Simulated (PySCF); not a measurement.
# C₃H₅BN₂: core binding energies at several levels of theory, part 3 of 4

PySCF 2.14.0. Atoms count from 0. Earlier steps stand in the parts before.

**7. Core-electron binding energies: HF, X2C**

Job settings and geometry (Å):

```
{"job": {"kind": "xps", "xc": "HF"}, "charge": 0, "multiplicity": 1}
B      2.386344    -0.129988     0.168160
N      0.866874    -0.171578     0.041878
C     -0.278601    -0.212342    -0.051388
C     -1.729066    -0.305111    -0.157504
C     -2.354013     0.944159    -0.588146
N     -2.867825     1.921322    -0.927437
H      2.627542    -0.468499     1.318298
H      2.805130    -0.920960    -0.665206
H      2.704350     1.026430    -0.066845
H     -2.140084    -0.602349     0.822783
H     -1.984084    -1.107886    -0.870778
```

Level: delta-SCF UKS HF, pcX-2 on the ionised atom, pcseg-1 elsewhere, spin-free X2C.

Output:

```text
ground state, core basis on atom 0 (B), 140 functions
  cycle   1  E = -249.87382571  |g| = 8.05e-01
  cycle   2  E = -249.95849640  |g| = 7.52e-01
  cycle   3  E = -250.08143729  |g| = 1.02e-01
  cycle   4  E = -250.08517453  |g| = 3.97e-02
  cycle   5  E = -250.08567626  |g| = 9.33e-03
  cycle   6  E = -250.08570522  |g| = 5.29e-03
  cycle   7  E = -250.08571282  |g| = 1.43e-03
  cycle   8  E = -250.08571344  |g| = 3.05e-04
  E(ground) = -250.08571344 Eh
hole in B 1s of atom 0
  cycle   1  E = -242.54502458  |g| = 1.16e+00
  cycle   2  E = -242.86799932  |g| = 4.46e-01
  cycle   3  E = -242.94659741  |g| = 1.31e-01
  cycle   4  E = -242.95316811  |g| = 5.73e-02
  cycle   5  E = -242.95464528  |g| = 1.38e-02
  cycle   6  E = -242.95491615  |g| = 9.81e-03
  cycle   7  E = -242.95512706  |g| = 5.72e-03
  cycle   8  E = -242.95521218  |g| = 2.37e-03
  cycle   9  E = -242.95522702  |g| = 1.61e-03
  cycle  10  E = -242.95523589  |g| = 1.43e-03
  cycle  11  E = -242.95525494  |g| = 1.05e-03
  cycle  12  E = -242.95527201  |g| = 4.71e-04
  E(ion) = -242.95527201 Eh   <S^2> = 0.7853   hole on atom = 1.000   binding energy = 194.029 eV
ground state, core basis on atom 1 (N), 140 functions
  cycle   1  E = -250.10912852  |g| = 3.57e-02
  cycle   2  E = -250.10929676  |g| = 7.86e-03
  cycle   3  E = -250.10930584  |g| = 6.29e-03
  cycle   4  E = -250.10931358  |g| = 6.91e-04
  cycle   5  E = -250.10931376  |g| = 3.49e-04
  E(ground) = -250.10931376 Eh
hole in N 1s of atom 1
  cycle   1  E = -234.41437359  |g| = 1.84e+00
  cycle   2  E = -234.70504448  |g| = 1.20e+00
  cycle   3  E = -235.09509899  |g| = 2.10e-01
  cycle   4  E = -235.11130128  |g| = 6.96e-02
  cycle   5  E = -235.11396532  |g| = 2.92e-02
  cycle   6  E = -235.11515460  |g| = 2.37e-02
  cycle   7  E = -235.11680632  |g| = 1.83e-02
  cycle   8  E = -235.11906495  |g| = 1.24e-02
  cycle   9  E = -235.11998369  |g| = 3.95e-03
  cycle  10  E = -235.12001241  |g| = 1.98e-03
  cycle  11  E = -235.12002442  |g| = 9.30e-04
  cycle  12  E = -235.12002770  |g| = 5.38e-04
  cycle  13  E = -235.12002876  |g| = 4.58e-04
  E(ion) = -235.12002876 Eh   <S^2> = 0.9945   hole on atom = 1.000   binding energy = 407.879 eV
ground state, core basis on atom 2 (C), 140 functions
  cycle   1  E = -250.10091812  |g| = 3.75e-02
  cycle   2  E = -250.10104310  |g| = 2.44e-02
  cycle   3  E = -250.10115611  |g| = 6.44e-03
  cycle   4  E = -250.10116516  |g| = 9.91e-04
  cycle   5  E = -250.10116538  |g| = 3.63e-04
  E(ground) = -250.10116538 Eh
hole in C 1s of atom 2
  cycle   1  E = -238.71412231  |g| = 1.49e+00
  cycle   2  E = -238.75058348  |g| = 1.15e+00
  cycle   3  E = -239.23235745  |g| = 2.74e-01
  cycle   4  E = -239.26510405  |g| = 8.51e-02
  cycle   5  E = -239.26906300  |g| = 3.53e-02
  cycle   6  E = -239.27123326  |g| = 3.02e-02
  cycle   7  E = -239.27339725  |g| = 2.89e-02
  cycle   8  E = -239.27666864  |g| = 2.78e-02
  cycle   9  E = -239.28617222  |g| = 1.51e-02
  cycle  10  E = -239.28708001  |g| = 3.09e-03
  cycle  11  E = -239.28707610  |g| = 2.62e-03
  cycle  12  E = -239.28709234  |g| = 2.52e-03
  cycle  13  E = -239.28706259  |g| = 3.52e-03
  cycle  14  E = -239.28711648  |g| = 1.95e-03
  cycle  15  E = -239.28714578  |g| = 1.41e-03
  cycle  16  E = -239.28719572  |g| = 8.42e-04
  cycle  17  E = -239.28720594  |g| = 1.26e-03
  cycle  18  E = -239.28721458  |g| = 2.17e-04
  E(ion) = -239.28721458 Eh   <S^2> = 1.3874   hole on atom = 1.000   binding energy = 294.263 eV
ground state, core basis on atom 3 (C), 140 functions
  cycle   1  E = -250.09509756  |g| = 2.84e-02
  cycle   2  E = -250.09519437  |g| = 6.08e-03
  cycle   3  E = -250.09520124  |g| = 3.71e-03
  cycle   4  E = -250.09520421  |g| = 9.01e-04
  cycle   5  E = -250.09520442  |g| = 2.38e-04
  E(ground) = -250.09520442 Eh
hole in C 1s of atom 3
  cycle   1  E = -238.69478414  |g| = 1.49e+00
  cycle   2  E = -239.01576520  |g| = 7.84e-01
  cycle   3  E = -239.21515912  |g| = 2.24e-01
  cycle   4  E = -239.23304534  |g| = 9.18e-02
  cycle   5  E = -239.23674801  |g| = 1.69e-02
  cycle   6  E = -239.23716667  |g| = 1.03e-02
  cycle   7  E = -239.23743593  |g| = 5.47e-03
  cycle   8  E = -239.23752615  |g| = 4.24e-03
  cycle   9  E = -239.23756858  |g| = 3.98e-03
  cycle  10  E = -239.23762104  |g| = 3.87e-03
  cycle  11  E = -239.23780976  |g| = 3.57e-03
  cycle  12  E = -239.23842452  |g| = 2.00e-03
  cycle  13  E = -239.23850798  |g| = 7.86e-04
  cycle  14  E = -239.23851027  |g| = 4.09e-04
  E(ion) = -239.23851027 Eh   <S^2> = 0.9105   hole on atom = 1.000   binding energy = 295.426 eV
ground state, core basis on atom 4 (C), 140 functions
  cycle   1  E = -250.10057735  |g| = 3.22e-02
  cycle   2  E = -250.10070563  |g| = 6.51e-03
  cycle   3  E = -250.10071319  |g| = 4.27e-03
  cycle   4  E = -250.10071696  |g| = 7.75e-04
  cycle   5  E = -250.10071716  |g| = 2.41e-04
  E(ground) = -250.10071716 Eh
hole in C 1s of atom 4
  cycle   1  E = -238.76269804  |g| = 1.49e+00
  cycle   2  E = -238.95998629  |g| = 9.83e-01
  cycle   3  E = -239.25368085  |g| = 3.05e-01
  cycle   4  E = -239.28946394  |g| = 6.37e-02
  cycle   5  E = -239.29234914  |g| = 3.30e-02
  cycle   6  E = -239.29392075  |g| = 3.02e-02
  cycle   7  E = -239.29637062  |g| = 2.91e-02
  cycle   8  E = -239.29949348  |g| = 2.83e-02
  cycle   9  E = -239.30929799  |g| = 3.31e-02
  cycle  10  E = -239.31016540  |g| = 1.21e-02
  cycle  11  E = -239.31105995  |g| = 2.90e-03
  cycle  12  E = -239.31106000  |g| = 2.76e-03
  cycle  13  E = -239.31109387  |g| = 1.62e-03
  cycle  14  E = -239.31111533  |g| = 1.43e-03
  cycle  15  E = -239.31113967  |g| = 1.82e-03
  cycle  16  E = -239.31118133  |g| = 1.31e-03
  cycle  17  E = -239.31119501  |g| = 6.26e-04
  cycle  18  E = -239.31119781  |g| = 2.07e-04
  E(ion) = -239.31119781 Eh   <S^2> = 1.3641   hole on atom = 1.000   binding energy = 293.598 eV
ground state, core basis on atom 5 (N), 140 functions
  cycle   1  E = -250.10676941  |g| = 3.15e-02
  cycle   2  E = -250.10683245  |g| = 1.66e-02
  cycle   3  E = -250.10688095  |g| = 6.61e-03
  cycle   4  E = -250.10688993  |g| = 7.03e-04
  cycle   5  E = -250.10689004  |g| = 3.88e-04
  E(ground) = -250.10689004 Eh
hole in N 1s of atom 5
  cycle   1  E = -234.46750512  |g| = 1.82e+00
  cycle   2  E = -234.73137753  |g| = 1.22e+00
  cycle   3  E = -235.13943531  |g| = 2.27e-01
  cycle   4  E = -235.15862787  |g| = 6.27e-02
  cycle   5  E = -235.16102087  |g| = 3.20e-02
  cycle   6  E = -235.16224386  |g| = 2.53e-02
  cycle   7  E = -235.16442803  |g| = 1.99e-02
  cycle   8  E = -235.16738291  |g| = 1.20e-02
  cycle   9  E = -235.16792105  |g| = 2.61e-03
  cycle  10  E = -235.16793025  |g| = 1.31e-03
  cycle  11  E = -235.16793400  |g| = 7.20e-04
  cycle  12  E = -235.16793553  |g| = 5.38e-04
  cycle  13  E = -235.16793677  |g| = 4.56e-04
  E(ion) = -235.16793677 Eh   <S^2> = 1.0000   hole on atom = 1.000   binding energy = 406.510 eV
```

Run time: 46 s. Hardware: 1 thread of Arm Neoverse N1, shared host; peak memory 0.51 GiB.

The holes in one table. −ε is the ground-state orbital energy:

| hole | stands for | environment | ΔSCF (eV) | −ε (eV) | ⟨S²⟩ |
| --- | --- | --- | --- | --- | --- |
| B1s on B0 | B0 | boron bonded to N, 3 H | 194.03 | 205.2 | 0.785 |
| N1s on N1 | N1 | donor nitrogen of a Lewis adduct | 407.88 (doubtful) | 427.1 | 0.995 |
| C1s on C2 | C2 | nitrilium-type carbon | 294.26 (doubtful) | 309.9 | 1.387 |
| C1s on C3 | C3 | sp3 CH2 α to a nitrile | 295.43 (doubtful) | 310.2 | 0.910 |
| C1s on C4 | C4 | nitrile carbon | 293.60 (doubtful) | 308.5 | 1.364 |
| N1s on N5 | N5 | nitrile nitrogen | 406.51 (doubtful) | 425.6 | 1.000 |

Doubtful: the ion did not converge, its hole moved, or its ⟨S²⟩ is well above 0.75.

**8. Core holes by ΔSCF: SCAN, X2C**

Settings changed since step 7:

```diff
@@ -1,2 +1,2 @@
-{"job": {"kind": "xps", "xc": "HF"}, "charge": 0, "multiplicity": 1}
+{"job": {"kind": "xps", "basis": "pcX-1"}, "charge": 0, "multiplicity": 1}
 B      2.386344    -0.129988     0.168160
```

Method: delta-SCF UKS SCAN, pcX-1 on the ionised atom, pcseg-1 elsewhere, spin-free X2C.

Output:

```text
ground state, core basis on atom 0 (B), 119 functions
  cycle   1  E = -251.42137600  |g| = 6.20e-01
  cycle   2  E = -250.53335343  |g| = 1.90e+00
  cycle   3  E = -251.53285041  |g| = 1.51e-01
  cycle   4  E = -251.53860470  |g| = 5.74e-02
  cycle   5  E = -251.53889588  |g| = 5.09e-02
  cycle   6  E = -251.53949706  |g| = 6.08e-03
  cycle   7  E = -251.53950630  |g| = 2.33e-03
  cycle   8  E = -251.53950501  |g| = 8.13e-04
  cycle   9  E = -251.53950572  |g| = 2.21e-04
  E(ground) = -251.55115873 Eh
hole in B 1s of atom 0
  cycle   1  E = -243.98699857  |g| = 1.17e+00
  cycle   2  E = -243.55883025  |g| = 1.33e+00
  cycle   3  E = -244.25503713  |g| = 5.50e-01
  cycle   4  E = -244.31775602  |g| = 4.19e-01
  cycle   5  E = -244.39358822  |g| = 8.67e-02
  cycle   6  E = -244.39496062  |g| = 6.75e-02
  cycle   7  E = -244.39696082  |g| = 1.31e-02
  cycle   8  E = -244.39704585  |g| = 4.52e-03
  cycle   9  E = -244.39706043  |g| = 1.35e-03
  cycle  10  E = -244.39706141  |g| = 7.04e-04
  cycle  11  E = -244.39706336  |g| = 3.59e-04
  E(ion) = -244.41044628 Eh   <S^2> = 0.7666   hole on atom = 1.000   binding energy = 194.309 eV
ground state, core basis on atom 1 (N), 119 functions
  cycle   1  E = -251.54309546  |g| = 4.12e-02
  cycle   2  E = -251.54141847  |g| = 9.69e-02
  cycle   3  E = -251.54330836  |g| = 1.61e-02
  cycle   4  E = -251.54335249  |g| = 9.87e-03
  cycle   5  E = -251.54337306  |g| = 5.18e-03
  cycle   6  E = -251.54337891  |g| = 4.00e-04
  E(ground) = -251.55188540 Eh
hole in N 1s of atom 1
  cycle   1  E = -235.85329454  |g| = 1.86e+00
  cycle   2  E = -229.84603984  |g| = 3.14e+00
  cycle   3  E = -229.05026611  |g| = 2.43e+00
  cycle   4  E = -236.12504618  |g| = 8.15e-01
  cycle   5  E = -234.47241213  |g| = 1.78e+00
  cycle   6  E = -236.47427599  |g| = 3.86e-01
  cycle   7  E = -236.45180398  |g| = 4.26e-01
  cycle   8  E = -236.54805974  |g| = 1.16e-01
  cycle   9  E = -236.55936090  |g| = 3.65e-02
  cycle  10  E = -236.56031662  |g| = 9.97e-03
  cycle  11  E = -236.56048118  |g| = 6.97e-03
  cycle  12  E = -236.56062874  |g| = 5.66e-03
  cycle  13  E = -236.56073999  |g| = 2.38e-03
  cycle  14  E = -236.56074550  |g| = 1.49e-03
  cycle  15  E = -236.56074720  |g| = 5.48e-04
  cycle  16  E = -236.56074794  |g| = 1.78e-04
  E(ion) = -236.56936976 Eh   <S^2> = 0.8407   hole on atom = 1.000   binding energy = 407.695 eV
ground state, core basis on atom 2 (C), 119 functions
  cycle   1  E = -251.53882181  |g| = 6.79e-02
  cycle   2  E = -251.53150208  |g| = 1.92e-01
  cycle   3  E = -251.53969043  |g| = 1.61e-02
  cycle   4  E = -251.53971759  |g| = 1.33e-02
  cycle   5  E = -251.53975634  |g| = 3.36e-03
  cycle   6  E = -251.53975893  |g| = 5.28e-04
  cycle   7  E = -251.53975767  |g| = 1.87e-04
  E(ground) = -251.55175761 Eh
hole in C 1s of atom 2
  cycle   1  E = -240.17475435  |g| = 1.51e+00
  cycle   2  E = -236.09978525  |g| = 2.79e+00
  cycle   3  E = -240.26818345  |g| = 8.83e-01
  cycle   4  E = -240.52725365  |g| = 6.99e-01
  cycle   5  E = -240.57477535  |g| = 5.43e-01
  cycle   6  E = -240.74072037  |g| = 1.60e-01
  cycle   7  E = -240.74713290  |g| = 1.01e-01
  cycle   8  E = -240.75138416  |g| = 2.59e-02
  cycle   9  E = -240.75195371  |g| = 5.50e-03
  cycle  10  E = -240.75200062  |g| = 3.65e-03
  cycle  11  E = -240.75202853  |g| = 1.42e-03
  cycle  12  E = -240.75203249  |g| = 9.15e-04
  cycle  13  E = -240.75203349  |g| = 1.46e-04
  E(ion) = -240.76312119 Eh   <S^2> = 0.8358   hole on atom = 1.000   binding energy = 293.574 eV
ground state, core basis on atom 3 (C), 119 functions
  cycle   1  E = -251.54018277  |g| = 4.86e-02
  cycle   2  E = -251.53840665  |g| = 9.80e-02
  cycle   3  E = -251.54048831  |g| = 3.05e-02
  cycle   4  E = -251.54069722  |g| = 6.23e-03
  cycle   5  E = -251.54069583  |g| = 6.66e-03
  cycle   6  E = -251.54070594  |g| = 6.59e-04
  cycle   7  E = -251.54070601  |g| = 1.40e-04
  E(ground) = -251.55084679 Eh
hole in C 1s of atom 3
  cycle   1  E = -240.14806636  |g| = 1.51e+00
  cycle   2  E = -233.34564835  |g| = 3.39e+00
  cycle   3  E = -239.85790206  |g| = 1.19e+00
  cycle   4  E = -240.43340193  |g| = 7.73e-01
  cycle   5  E = -240.44873523  |g| = 5.89e-01
  cycle   6  E = -240.69494256  |g| = 1.15e-01
  cycle   7  E = -240.70213045  |g| = 5.28e-02
  cycle   8  E = -240.70328646  |g| = 3.20e-02
  cycle   9  E = -240.70373816  |g| = 1.04e-02
  cycle  10  E = -240.70380965  |g| = 3.03e-03
  cycle  11  E = -240.70383266  |g| = 1.62e-03
  cycle  12  E = -240.70384149  |g| = 9.14e-04
  cycle  13  E = -240.70384420  |g| = 4.54e-04
  E(ion) = -240.71379113 Eh   <S^2> = 0.7721   hole on atom = 1.000   binding energy = 294.891 eV
ground state, core basis on atom 4 (C), 119 functions
  cycle   1  E = -251.53845462  |g| = 5.07e-02
  cycle   2  E = -251.53670990  |g| = 1.02e-01
  cycle   3  E = -251.53876056  |g| = 3.15e-02
  cycle   4  E = -251.53898625  |g| = 6.47e-03
  cycle   5  E = -251.53898519  |g| = 7.43e-03
  cycle   6  E = -251.53899589  |g| = 3.44e-04
  E(ground) = -251.55142261 Eh
hole in C 1s of atom 4
  cycle   1  E = -240.20785681  |g| = 1.50e+00
  cycle   2  E = -233.86253861  |g| = 2.81e+00
  cycle   3  E = -236.75509333  |g| = 1.94e+00
  cycle   4  E = -240.32056455  |g| = 9.20e-01
  cycle   5  E = -238.09190005  |g| = 1.87e+00
  cycle   6  E = -240.68632247  |g| = 3.76e-01
  cycle   7  E = -236.13897347  |g| = 1.77e+00
  cycle   8  E = -240.72325957  |g| = 2.37e-01
  cycle   9  E = -240.73863762  |g| = 1.11e-01
  cycle  10  E = -240.74933593  |g| = 3.01e-02
  cycle  11  E = -240.75023257  |g| = 9.33e-03
  cycle  12  E = -240.75031490  |g| = 4.55e-03
  cycle  13  E = -240.75034388  |g| = 3.59e-03
  cycle  14  E = -240.75037226  |g| = 2.09e-03
  cycle  15  E = -240.75037766  |g| = 1.46e-03
  cycle  16  E = -240.75038112  |g| = 4.29e-04
  E(ion) = -240.76130616 Eh   <S^2> = 0.8396   hole on atom = 1.000   binding energy = 293.614 eV
ground state, core basis on atom 5 (N), 119 functions
  cycle   1  E = -251.54113355  |g| = 7.72e-02
  cycle   2  E = -251.53093477  |g| = 2.28e-01
  cycle   3  E = -251.54224251  |g| = 1.54e-02
  cycle   4  E = -251.54225423  |g| = 1.43e-02
  cycle   5  E = -251.54229877  |g| = 3.32e-03
  cycle   6  E = -251.54230091  |g| = 2.89e-04
  E(ground) = -251.55118555 Eh
hole in N 1s of atom 5
  cycle   1  E = -235.91118900  |g| = 1.83e+00
  cycle   2  E = -230.55320347  |g| = 2.72e+00
  cycle   3  E = -235.44626201  |g| = 1.28e+00
  cycle   4  E = -236.17029422  |g| = 9.97e-01
  cycle   5  E = -236.57862411  |g| = 2.20e-01
  cycle   6  E = -236.24156316  |g| = 7.00e-01
  cycle   7  E = -236.59520565  |g| = 1.44e-01
  cycle   8  E = -236.59818350  |g| = 7.68e-02
  cycle   9  E = -236.60403419  |g| = 2.10e-02
  cycle  10  E = -236.60450100  |g| = 1.04e-02
  cycle  11  E = -236.60458427  |g| = 5.92e-03
  cycle  12  E = -236.60464038  |g| = 2.69e-03
  cycle  13  E = -236.60465591  |g| = 9.93e-04
  cycle  14  E = -236.60465743  |g| = 1.09e-03
  cycle  15  E = -236.60465763  |g| = 6.59e-04
  cycle  16  E = -236.60465873  |g| = 6.29e-04
  cycle  17  E = -236.60465922  |g| = 3.47e-04
  E(ion) = -236.61416666 Eh   <S^2> = 0.8243   hole on atom = 1.000   binding energy = 406.457 eV
```

Wall time 49 s (1 thread of Arm Neoverse N1, shared host); peak memory 0.51 GiB.

Binding energies by hole, beside the orbital energy of the ground state; the difference holds orbital relaxation and, for a density functional, its self-interaction error:

| hole | stands for | environment | ΔSCF (eV) | −ε (eV) | ⟨S²⟩ |
| --- | --- | --- | --- | --- | --- |
| B1s on B0 | B0 | boron bonded to N, 3 H | 194.31 | 178.6 | 0.767 |
| N1s on N1 | N1 | donor nitrogen of a Lewis adduct | 407.70 | 388.8 | 0.841 |
| C1s on C2 | C2 | nitrilium-type carbon | 293.57 | 276.9 | 0.836 |
| C1s on C3 | C3 | sp3 CH2 α to a nitrile | 294.89 | 277.7 | 0.772 |
| C1s on C4 | C4 | nitrile carbon | 293.61 | 275.9 | 0.840 |
| N1s on N5 | N5 | nitrile nitrogen | 406.46 | 387.1 | 0.824 |

[end of part 3 of 4]
